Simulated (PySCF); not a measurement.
**SbO⁻ (triplet) with other numerical set-ups**

The method stays; parts of the set-up, such as the basis or the Hamiltonian, are changed.

The runs use PySCF 2.14.0; each script names its method and basis.

2 further runs of the same task are left out: 2 for a known fault of the program.

## 1. Starting geometry

SbO⁻ (triplet): 2 atoms, charge -1, spin multiplicity 3.

Bond lengths: Sb1–O2 1.962 Å.

## 2. The base run

input.py reads:

```python
from pyscf import gto, scf, mp

mol = gto.M(
    atom='Sb 0 0 0; O 0 0 1.962',
    basis='x2c-svpall',
    charge=-1,
    spin=2,
    symmetry=True,
    verbose=4,
)
mf = scf.UHF(mol)
mf = mf.sfx2c1e()
mf.kernel()
mp.MP2(mf, frozen=19).kernel()
mf.dip_moment()
print('orbital energies (hartree):', [e[max(0, n-3):n+3].round(4) for e, n in zip(mf.mo_energy, mol.nelec)])
```

Launch:

```console
OMP_NUM_THREADS=1 python input.py
```

Its log is not repeated here.

Base result: E(SCF) = -6552.181523 Eh, E(MP2) − E(SCF) = -0.29860 Eh, ⟨S²⟩ = 2.037.

The bond length is a typed value, not an optimised one. The dipole of an ion depends on the origin. The triplet is typed in the script; nothing here shows that it is the ground state.

## 3. Cartesian functions on

Run 1 changes Cartesian functions: off → on.

Edit input.py of step 2 so:

```diff
@@ -8,2 +8,3 @@
     symmetry=True,
+    cart=True,
     verbose=4,
```

Launch:

```console
OMP_NUM_THREADS=1 python input.py
```

Log:

```text
[lines on the frontier levels of each cycle are left out]
WARN: This version does not support symmetry Coov for cartesian GTO basis. Its subgroup C2v is used

PySCF version 2.14.0

[INPUT] verbose = 4
[INPUT] num. atoms = 2
[INPUT] num. electrons = 60
[INPUT] charge = -1
[INPUT] spin (= nelec alpha-beta = 2S) = 2
[INPUT] symmetry True subgroup None
[INPUT] Mole.unit = angstrom
[INPUT] Cartesian GTO integrals (6d 10f)
[INPUT] Symbol           X                Y                Z      unit          X                Y                Z       unit  Magmom
[INPUT]  1 Sb     0.000000000000   0.000000000000   0.000000000000 AA    0.000000000000   0.000000000000   0.000000000000 Bohr   0.0
[INPUT]  2 O      0.000000000000   0.000000000000   1.962000000000 AA    0.000000000000   0.000000000000   3.707642656397 Bohr   0.0

nuclear repulsion = 110.04296740844
point group symmetry = Coov, use subgroup C2v
symmetry origin: [0.         0.         0.50273121]
symmetry axis x: [1. 0. 0.]
symmetry axis y: [0. 1. 0.]
symmetry axis z: [0. 0. 1.]
num. orbitals of irrep A1 = 28
num. orbitals of irrep A2 = 4
num. orbitals of irrep B1 = 11
num. orbitals of irrep B2 = 11
number of shells = 6
number of NR pGTOs = 139
number of NR cGTOs = 54
basis = x2c-svpall
ecp = {}

******** <class 'pyscf.x2c.sfx2c1e.sfX2C1eSymAdaptedUHF'> ********
method = sfX2C1eSymAdaptedUHF
initial guess = minao
damping factor = 0
level_shift factor = 0
DIIS = <class 'pyscf.scf.diis.CDIIS'>
diis_start_cycle = 1
diis_space = 8
diis_damp = 0
SCF conv_tol = 1e-09
SCF conv_tol_grad = None
SCF max_cycles = 50
direct_scf = True
direct_scf_tol = 1e-13
number electrons alpha = 31  beta = 29

******** <class 'pyscf.x2c.sfx2c1e.SpinFreeX2CHelper'> ********
approx = 1e
xuncontract = 1
Freeze 0 electrons in irreps []
    60 free electrons in irreps A1 A2 B1 B2
Set gradient conv threshold to 3.16228e-05
init E= -6551.69539053564

cycle= 1 E= -6552.01221084113  delta_E= -0.317  |g|= 0.607  |ddm|= 1.42
cycle= 2 E= -6551.8566767586  delta_E= 0.156  |g|= 0.868  |ddm|= 1.29
cycle= 3 E= -6552.19276475923  delta_E= -0.336  |g|= 0.0487  |ddm|= 0.789
cycle= 4 E= -6552.19533326774  delta_E= -0.00257  |g|= 0.0208  |ddm|= 0.105
cycle= 5 E= -6552.1957817839  delta_E= -0.000449  |g|= 0.00866  |ddm|= 0.0421
cycle= 6 E= -6552.1958960504  delta_E= -0.000114  |g|= 0.00419  |ddm|= 0.018
cycle= 7 E= -6552.19594901315  delta_E= -5.3e-05  |g|= 0.00301  |ddm|= 0.0138
cycle= 8 E= -6552.19599453717  delta_E= -4.55e-05  |g|= 0.00234  |ddm|= 0.0156
cycle= 9 E= -6552.19606484242  delta_E= -7.03e-05  |g|= 0.000961  |ddm|= 0.0393
cycle= 10 E= -6552.19607536001  delta_E= -1.05e-05  |g|= 0.000386  |ddm|= 0.0183
cycle= 11 E= -6552.1960758376  delta_E= -4.78e-07  |g|= 0.000258  |ddm|= 0.00148
cycle= 12 E= -6552.19607621315  delta_E= -3.76e-07  |g|= 0.000202  |ddm|= 0.00144
cycle= 13 E= -6552.19607650342  delta_E= -2.9e-07  |g|= 7.58e-05  |ddm|= 0.00208
cycle= 14 E= -6552.19607653854  delta_E= -3.51e-08  |g|= 1.71e-05  |ddm|= 0.000793
cycle= 15 E= -6552.19607654095  delta_E= -2.4e-09  |g|= 8.99e-06  |ddm|= 0.000244
cycle= 16 E= -6552.19607654107  delta_E= -1.19e-10  |g|= 1.93e-06  |ddm|= 4.57e-05
Extra cycle  E= -6552.19607654107  delta_E= -4.55e-12  |g|= 1.21e-06  |ddm|= 4.44e-06
converged SCF energy = -6552.19607654107  <S^2> = 2.0356204  2S+1 = 3.0236537

******** <class 'pyscf.mp.ump2.UMP2'> ********
nocc = (np.int64(12), np.int64(10)), nmo = (35, 35)
frozen orbitals 19
E(UMP2) = -6552.50102666653  E_corr = -0.304950125458886
E(SCS-UMP2) = -6552.48110347877  E_corr = -0.285026937701491
E_corr(same-spin) = -0.0933613994413525
E_corr(oppo-spin) = -0.211588726017534
Dipole moment(X, Y, Z, Debye): -0.00000, -0.00000, -5.70292
orbital energies (hartree): [array([-0.1828, -0.067 , -0.067 ,  0.3529,  0.4038,  0.6601]), array([-0.1363, -0.1062, -0.1062,  0.2813,  0.2813,  0.3903])]
```

Run time: 1.8 s. Hardware: 1 thread of Arm Neoverse V1, shared host.

Result: E(SCF) = -6552.196077 Eh (-0.3960 eV from the base), E(MP2) − E(SCF) = -0.30495 Eh, ⟨S²⟩ = 2.036.

## 4. Spin-free X2C off

Run 2 changes spin-free X2C: on → off.

Edit input.py of step 2 so:

```diff
@@ -11,3 +11,2 @@
 mf = scf.UHF(mol)
-mf = mf.sfx2c1e()
 mf.kernel()
```

Launch:

```console
OMP_NUM_THREADS=1 python input.py
```

Log:

```text
[lines on the frontier levels of each cycle are left out]
[... 14 set-up lines left out, the same as in an earlier log ...]
point group symmetry = Coov
[... 4 set-up lines left out, the same as in an earlier log ...]
num. orbitals of irrep A1 = 20
num. orbitals of irrep E1x = 11
num. orbitals of irrep E1y = 11
num. orbitals of irrep E2x = 4
num. orbitals of irrep E2y = 4
[... 1 set-up line left out, the same as in an earlier log ...]
number of NR pGTOs = 129
number of NR cGTOs = 50
[... 3 set-up lines left out, the same as in an earlier log ...]
******** <class 'pyscf.scf.uhf_symm.SymAdaptedUHF'> ********
method = SymAdaptedUHF
[... 14 set-up lines left out, the same as in an earlier log ...]
    60 free electrons in irreps A1 E1x E1y E2x E2y
[... 1 set-up line left out, the same as in an earlier log ...]
init E= -6235.79207262132

cycle= 1 E= -6236.39451681402  delta_E= -0.602  |g|= 0.637  |ddm|= 2.59
cycle= 2 E= -6236.25890759037  delta_E= 0.136  |g|= 0.869  |ddm|= 1.21
cycle= 3 E= -6236.60101677154  delta_E= -0.342  |g|= 0.0555  |ddm|= 0.726
cycle= 4 E= -6236.60483219974  delta_E= -0.00382  |g|= 0.0225  |ddm|= 0.14
cycle= 5 E= -6236.60559267077  delta_E= -0.00076  |g|= 0.0104  |ddm|= 0.0554
cycle= 6 E= -6236.60589109808  delta_E= -0.000298  |g|= 0.00653  |ddm|= 0.0322
cycle= 7 E= -6236.60608539983  delta_E= -0.000194  |g|= 0.00462  |ddm|= 0.0306
cycle= 8 E= -6236.60625862665  delta_E= -0.000173  |g|= 0.00182  |ddm|= 0.0482
cycle= 9 E= -6236.60628146638  delta_E= -2.28e-05  |g|= 0.00068  |ddm|= 0.0199
cycle= 10 E= -6236.60628316128  delta_E= -1.69e-06  |g|= 0.000395  |ddm|= 0.00312
cycle= 11 E= -6236.60628403994  delta_E= -8.79e-07  |g|= 0.000267  |ddm|= 0.00271
cycle= 12 E= -6236.60628426421  delta_E= -2.24e-07  |g|= 0.000125  |ddm|= 0.00144
cycle= 13 E= -6236.60628432976  delta_E= -6.56e-08  |g|= 5.77e-05  |ddm|= 0.00081
cycle= 14 E= -6236.60628434946  delta_E= -1.97e-08  |g|= 1.68e-05  |ddm|= 0.000603
cycle= 15 E= -6236.60628435002  delta_E= -5.62e-10  |g|= 5.45e-06  |ddm|= 7.21e-05
Extra cycle  E= -6236.60628435006  delta_E= -3.64e-11  |g|= 4.41e-06  |ddm|= 1e-05
converged SCF energy = -6236.60628435006  <S^2> = 2.0553427  2S+1 = 3.036671

******** <class 'pyscf.mp.ump2.UMP2'> ********
nocc = (np.int64(12), np.int64(10)), nmo = (31, 31)
frozen orbitals 19
E(UMP2) = -6236.8985264595  E_corr = -0.292242109444206
E(SCS-UMP2) = -6236.87926727648  E_corr = -0.272982926418777
E_corr(same-spin) = -0.0896626210549271
E_corr(oppo-spin) = -0.202579488389279

WARN: System has nonzero charge -1; the dipole moment is origin-dependent.
Location of origin: [0. 0. 0.]

Dipole moment(X, Y, Z, Debye):  0.00000,  0.00000, -4.53548
orbital energies (hartree): [array([-0.216 , -0.0939, -0.0939,  0.3285,  0.6173,  0.6173]), array([-0.1482, -0.1248, -0.1248,  0.2566,  0.2566,  0.3638])]
```

Run time: 1.7 s. Hardware: 1 thread of Arm Neoverse V1, shared host.

The spin-free X2C (off) was meant as a poor choice, so the numbers below may not describe SbO⁻ (triplet) as the base run means it. This run: E(SCF) = -6236.606284 Eh, 15 cycles, E(MP2) − E(SCF) = -0.29224 Eh, ⟨S²⟩ = 2.055.

No relativity is included for the heavy element.

## 5. Ano-rcc-vdzp

Run 3 changes basis set: x2c-svpall → ano-rcc-vdzp.

Edit input.py of step 2 so:

```diff
@@ -4,3 +4,3 @@
     atom='Sb 0 0 0; O 0 0 1.962',
-    basis='x2c-svpall',
+    basis='ano-rcc-vdzp',
     charge=-1,
```

Launch:

```console
OMP_NUM_THREADS=1 python input.py
```

Log:

```text
[lines on the frontier levels of each cycle are left out]
[... 19 set-up lines left out, the same as in an earlier log ...]
num. orbitals of irrep A1 = 21
num. orbitals of irrep E1x = 12
num. orbitals of irrep E1y = 12
num. orbitals of irrep E2x = 5
num. orbitals of irrep E2y = 5
num. orbitals of irrep E3x = 1
num. orbitals of irrep E3y = 1
number of shells = 7
number of NR pGTOs = 240
number of NR cGTOs = 57
basis = ano-rcc-vdzp
[... 22 set-up lines left out, the same as in an earlier log ...]
    60 free electrons in irreps A1 E1x E1y E2x E2y E3x E3y
[... 1 set-up line left out, the same as in an earlier log ...]
init E= -6552.44476824043

cycle= 1 E= -6552.64533920182  delta_E= -0.201  |g|= 0.592  |ddm|= 1.68
cycle= 2 E= -6552.46761802096  delta_E= 0.178  |g|= 0.895  |ddm|= 1.27
cycle= 3 E= -6552.82629952397  delta_E= -0.359  |g|= 0.044  |ddm|= 0.751
cycle= 4 E= -6552.82851596505  delta_E= -0.00222  |g|= 0.0238  |ddm|= 0.0867
cycle= 5 E= -6552.82902771788  delta_E= -0.000512  |g|= 0.0122  |ddm|= 0.0292
cycle= 6 E= -6552.82929009112  delta_E= -0.000262  |g|= 0.00622  |ddm|= 0.0268
cycle= 7 E= -6552.82941283126  delta_E= -0.000123  |g|= 0.00425  |ddm|= 0.0216
cycle= 8 E= -6552.82946980875  delta_E= -5.7e-05  |g|= 0.00353  |ddm|= 0.014
cycle= 9 E= -6552.82956993465  delta_E= -0.0001  |g|= 0.0023  |ddm|= 0.0326
cycle= 10 E= -6552.82964380203  delta_E= -7.39e-05  |g|= 0.000464  |ddm|= 0.0559
cycle= 11 E= -6552.8296443675  delta_E= -5.65e-07  |g|= 0.000195  |ddm|= 0.00425
cycle= 12 E= -6552.82964441482  delta_E= -4.73e-08  |g|= 8.14e-05  |ddm|= 0.0007
cycle= 13 E= -6552.82964443809  delta_E= -2.33e-08  |g|= 4.13e-05  |ddm|= 0.000819
cycle= 14 E= -6552.8296444454  delta_E= -7.31e-09  |g|= 3.21e-05  |ddm|= 0.000238
cycle= 15 E= -6552.82964444961  delta_E= -4.21e-09  |g|= 1.73e-05  |ddm|= 0.000208
cycle= 16 E= -6552.82964445191  delta_E= -2.3e-09  |g|= 5.29e-06  |ddm|= 0.00023
cycle= 17 E= -6552.82964445201  delta_E= -1.05e-10  |g|= 1.88e-06  |ddm|= 5.14e-05
Extra cycle  E= -6552.829644452  delta_E= 1e-11  |g|= 1.53e-06  |ddm|= 2.56e-06
converged SCF energy = -6552.829644452  <S^2> = 2.0446174  2S+1 = 3.0295989

******** <class 'pyscf.mp.ump2.UMP2'> ********
nocc = (np.int64(12), np.int64(10)), nmo = (38, 38)
frozen orbitals 19
E(UMP2) = -6553.45160524001  E_corr = -0.621960788009565
E(SCS-UMP2) = -6553.38090951443  E_corr = -0.551265062426524
E_corr(same-spin) = -0.225101403674947
E_corr(oppo-spin) = -0.396859384334618
Dipole moment(X, Y, Z, Debye):  0.00000,  0.00000, -6.67625
orbital energies (hartree): [array([-0.2119, -0.0848, -0.0848,  0.2923,  0.5311,  0.5311]), array([-0.1638, -0.1239, -0.1239,  0.2462,  0.2462,  0.3198])]
```

It took 7.3 s on 1 thread of Arm Neoverse V1, shared host.

Result: E(SCF) = -6552.829644 Eh (-17.6363 eV from the base), E(MP2) − E(SCF) = -0.62196 Eh, ⟨S²⟩ = 2.045.

## 6. Lanl2dz (core potential on, X2C off)

Run 4 changes basis set: x2c-svpall → lanl2dz; core potential: off → on; spin-free X2C: on → off; frozen orbitals: 19 → 1. The core potential changes with it: totals don't compare.

Edit input.py of step 2 so:

```diff
@@ -4,3 +4,4 @@
     atom='Sb 0 0 0; O 0 0 1.962',
-    basis='x2c-svpall',
+    basis='lanl2dz',
+    ecp={'Sb': 'lanl2dz'},
     charge=-1,
@@ -11,5 +12,4 @@
 mf = scf.UHF(mol)
-mf = mf.sfx2c1e()
 mf.kernel()
-mp.MP2(mf, frozen=19).kernel()
+mp.MP2(mf, frozen=1).kernel()
 mf.dip_moment()
```

Launch:

```console
OMP_NUM_THREADS=1 python input.py
```

Log:

```text
[lines on the frontier levels of each cycle are left out]
[... 4 set-up lines left out, the same as in an earlier log ...]
[INPUT] num. electrons = 14
[... 8 set-up lines left out, the same as in an earlier log ...]
nuclear repulsion = 10.7885262165138
[... 5 set-up lines left out, the same as in an earlier log ...]
num. orbitals of irrep A1 = 9
num. orbitals of irrep E1x = 4
num. orbitals of irrep E1y = 4
number of shells = 9
number of NR pGTOs = 37
number of NR cGTOs = 17
basis = lanl2dz
ecp = {'Sb': 'lanl2dz'}
[... 15 set-up lines left out, the same as in an earlier log ...]
number electrons alpha = 8  beta = 6
[... 1 set-up line left out, the same as in an earlier log ...]
    14 free electrons in irreps A1 E1x E1y
[... 1 set-up line left out, the same as in an earlier log ...]
init E= -73.9325657106685

cycle= 1 E= -79.7909702647143  delta_E= -5.86  |g|= 0.715  |ddm|= 2.24
cycle= 2 E= -79.5374399623742  delta_E= 0.254  |g|= 1.03  |ddm|= 1.32
cycle= 3 E= -80.0576556407341  delta_E= -0.52  |g|= 0.0567  |ddm|= 0.812
cycle= 4 E= -80.0610719755081  delta_E= -0.00342  |g|= 0.0256  |ddm|= 0.0859
cycle= 5 E= -80.0618705946514  delta_E= -0.000799  |g|= 0.00955  |ddm|= 0.0498
cycle= 6 E= -80.0620313762672  delta_E= -0.000161  |g|= 0.00395  |ddm|= 0.0241
cycle= 7 E= -80.0621053668744  delta_E= -7.4e-05  |g|= 0.00376  |ddm|= 0.0133
cycle= 8 E= -80.0622858012248  delta_E= -0.00018  |g|= 0.00219  |ddm|= 0.0424
cycle= 9 E= -80.0623776615654  delta_E= -9.19e-05  |g|= 0.000992  |ddm|= 0.0514
cycle= 10 E= -80.0623779455338  delta_E= -2.84e-07  |g|= 0.000364  |ddm|= 0.00236
cycle= 11 E= -80.0623792743476  delta_E= -1.33e-06  |g|= 0.000193  |ddm|= 0.0058
cycle= 12 E= -80.0623793725957  delta_E= -9.82e-08  |g|= 0.000116  |ddm|= 0.000545
cycle= 13 E= -80.0623794638139  delta_E= -9.12e-08  |g|= 3.71e-05  |ddm|= 0.00102
cycle= 14 E= -80.0623794737858  delta_E= -9.97e-09  |g|= 4.69e-06  |ddm|= 0.000409
cycle= 15 E= -80.0623794738282  delta_E= -4.24e-11  |g|= 1.14e-06  |ddm|= 1.65e-05
Extra cycle  E= -80.0623794738303  delta_E= -2.12e-12  |g|= 6.51e-07  |ddm|= 2.16e-06
converged SCF energy = -80.0623794738303  <S^2> = 2.0327278  2S+1 = 3.0217398

******** <class 'pyscf.mp.ump2.UMP2'> ********
nocc = (np.int64(7), np.int64(5)), nmo = (16, 16)
frozen orbitals 1
E(UMP2) = -80.2410383041672  E_corr = -0.178658830336919
E(SCS-UMP2) = -80.2266568506604  E_corr = -0.164277376830071
E_corr(same-spin) = -0.0578229456625751
E_corr(oppo-spin) = -0.120835884674344

WARN: System has nonzero charge -1; the dipole moment is origin-dependent.
Location of origin: [0. 0. 0.]

Dipole moment(X, Y, Z, Debye):  0.00000,  0.00000, -6.69229
orbital energies (hartree): [array([-0.1985, -0.0709, -0.0709,  0.3126,  0.6131,  0.6131]), array([-0.1486, -0.0976, -0.0976,  0.2584,  0.2584,  0.3489])]
```

Wall time 0.89 s (1 thread of Arm Neoverse V1, shared host).

Result: E(SCF) = -80.062379 Eh, 15 cycles, E(MP2) − E(SCF) = -0.17866 Eh, ⟨S²⟩ = 2.033.

## 7. Crenbl (core potential on, X2C off)

Run 5 changes basis set: x2c-svpall → crenbl; core potential: off → on; spin-free X2C: on → off; frozen orbitals: 19 → none. The core potential changes with it: totals don't compare.

Edit input.py of step 2 so:

```diff
@@ -4,3 +4,4 @@
     atom='Sb 0 0 0; O 0 0 1.962',
-    basis='x2c-svpall',
+    basis='crenbl',
+    ecp={'Sb': 'crenbl', 'O': 'crenbl'},
     charge=-1,
@@ -11,5 +12,4 @@
 mf = scf.UHF(mol)
-mf = mf.sfx2c1e()
 mf.kernel()
-mp.MP2(mf, frozen=19).kernel()
+mp.MP2(mf).kernel()
 mf.dip_moment()
```

Launch:

```console
OMP_NUM_THREADS=1 python input.py
```

Log:

```text
[lines on the frontier levels of each cycle are left out]
[... 4 set-up lines left out, the same as in an earlier log ...]
[INPUT] num. electrons = 22
[... 8 set-up lines left out, the same as in an earlier log ...]
nuclear repulsion = 24.274183987156
[... 5 set-up lines left out, the same as in an earlier log ...]
num. orbitals of irrep A1 = 18
[... 4 set-up lines left out, the same as in an earlier log ...]
number of shells = 18
number of NR pGTOs = 48
number of NR cGTOs = 48
basis = crenbl
ecp = {'Sb': 'crenbl', 'O': 'crenbl'}
[... 15 set-up lines left out, the same as in an earlier log ...]
number electrons alpha = 12  beta = 10
[... 1 set-up line left out, the same as in an earlier log ...]
    22 free electrons in irreps A1 E1x E1y E2x E2y
[... 1 set-up line left out, the same as in an earlier log ...]
init E= -86.5486652848014

cycle= 1 E= -95.90088404819  delta_E= -9.35  |g|=  1.1  |ddm|= 10.8
cycle= 2 E= -96.1541171608215  delta_E= -0.253  |g|= 0.585  |ddm|= 9.99
cycle= 3 E= -96.2493272623518  delta_E= -0.0952  |g|= 0.207  |ddm|=    1
cycle= 4 E= -96.2664094283532  delta_E= -0.0171  |g|= 0.0291  |ddm|= 0.396
cycle= 5 E= -96.267126030677  delta_E= -0.000717  |g|= 0.011  |ddm|= 0.188
cycle= 6 E= -96.2673089673586  delta_E= -0.000183  |g|= 0.00456  |ddm|= 0.0982
cycle= 7 E= -96.2673596134765  delta_E= -5.06e-05  |g|= 0.00319  |ddm|= 0.0208
cycle= 8 E= -96.2674008167488  delta_E= -4.12e-05  |g|= 0.00259  |ddm|= 0.0152
cycle= 9 E= -96.2674751353512  delta_E= -7.43e-05  |g|= 0.00161  |ddm|= 0.0403
cycle= 10 E= -96.267519288578  delta_E= -4.42e-05  |g|= 0.000702  |ddm|= 0.0456
cycle= 11 E= -96.2675212634774  delta_E= -1.97e-06  |g|= 0.000353  |ddm|= 0.00642
cycle= 12 E= -96.2675220174984  delta_E= -7.54e-07  |g|= 0.000282  |ddm|= 0.00317
cycle= 13 E= -96.2675225674153  delta_E= -5.5e-07  |g|= 0.000189  |ddm|= 0.00273
cycle= 14 E= -96.2675228355806  delta_E= -2.68e-07  |g|= 5.78e-05  |ddm|= 0.00312
cycle= 15 E= -96.2675228507142  delta_E= -1.51e-08  |g|= 1.82e-05  |ddm|= 0.000853
cycle= 16 E= -96.2675228510414  delta_E= -3.27e-10  |g|= 4.38e-06  |ddm|= 0.000163
Extra cycle  E= -96.267522851053  delta_E= -1.16e-11  |g|= 4.96e-06  |ddm|= 2.38e-05
converged SCF energy = -96.267522851053  <S^2> = 2.0380458  2S+1 = 3.0252575

******** <class 'pyscf.mp.ump2.UMP2'> ********
nocc = (np.int64(12), np.int64(10)), nmo = (48, 48)
E(UMP2) = -96.659051536527  E_corr = -0.391528685473985
E(SCS-UMP2) = -96.6318586284383  E_corr = -0.364335777385302
E_corr(same-spin) = -0.121729205980939
E_corr(oppo-spin) = -0.269799479493046

WARN: System has nonzero charge -1; the dipole moment is origin-dependent.
Location of origin: [0. 0. 0.]

Dipole moment(X, Y, Z, Debye):  0.00000,  0.00000, -6.30754
orbital energies (hartree): [array([-0.1934, -0.0755, -0.0755,  0.3049,  0.5935,  0.5935]), array([-0.1435, -0.1128, -0.1128,  0.2599,  0.2599,  0.3423])]
```

Wall time 1.1 s (1 thread of Arm Neoverse V1, shared host).

This run: E(SCF) = -96.267523 Eh, E(MP2) − E(SCF) = -0.39153 Eh, ⟨S²⟩ = 2.038.

## 8. Side by side

| run | E(SCF) (hartree) | from base (eV) | cycles | gap, α spin (eV) | functions | after the SCF |
| --- | --- | --- | --- | --- | --- | --- |
| base | -6552.181523 | 0 | 16 | 11.43 | 50 | MP2 correlation -8.125 eV, core frozen |
| Cartesian functions on | -6552.196077 | -0.3960 | 16 | 11.43 | 54 | MP2 correlation -8.298 eV, core frozen |
| spin-free X2C off (poor choice) | -6236.606284 | not comparable | 15 | 11.49 | 50 | MP2 correlation -7.952 eV, core frozen |
| ano-rcc-vdzp | -6552.829644 | -17.6363 | 17 | 10.26 | 57 | MP2 correlation -16.924 eV, core frozen |
| lanl2dz (core potential on, X2C off) | -80.062379 | not comparable | 15 | 10.44 | 17 | MP2 correlation -4.862 eV, core frozen |
| crenbl (core potential on, X2C off) | -96.267523 | not comparable | 16 | 10.35 | 48 | MP2 correlation -10.654 eV |

Wall time on 1 thread of Arm Neoverse V1, shared host, start-up included: base 1.8 s; Cartesian functions on 1.8 s; spin-free X2C off (poor choice) 1.7 s; ano-rcc-vdzp 7.3 s; lanl2dz (core potential on, X2C off) 0.89 s; crenbl (core potential on, X2C off) 1.1 s.

What this shows: The largest comparable shift of the SCF energy, -17.636 eV, comes with the run “ano-rcc-vdzp”. ano-rcc-vdzp (57 functions) gives an energy 17.64 eV lower than x2c-svpall (50). The dearest run is “ano-rcc-vdzp”, at 7.3 s against 1.8 s. Rows marked «poor choice» come from settings spoiled on purpose.
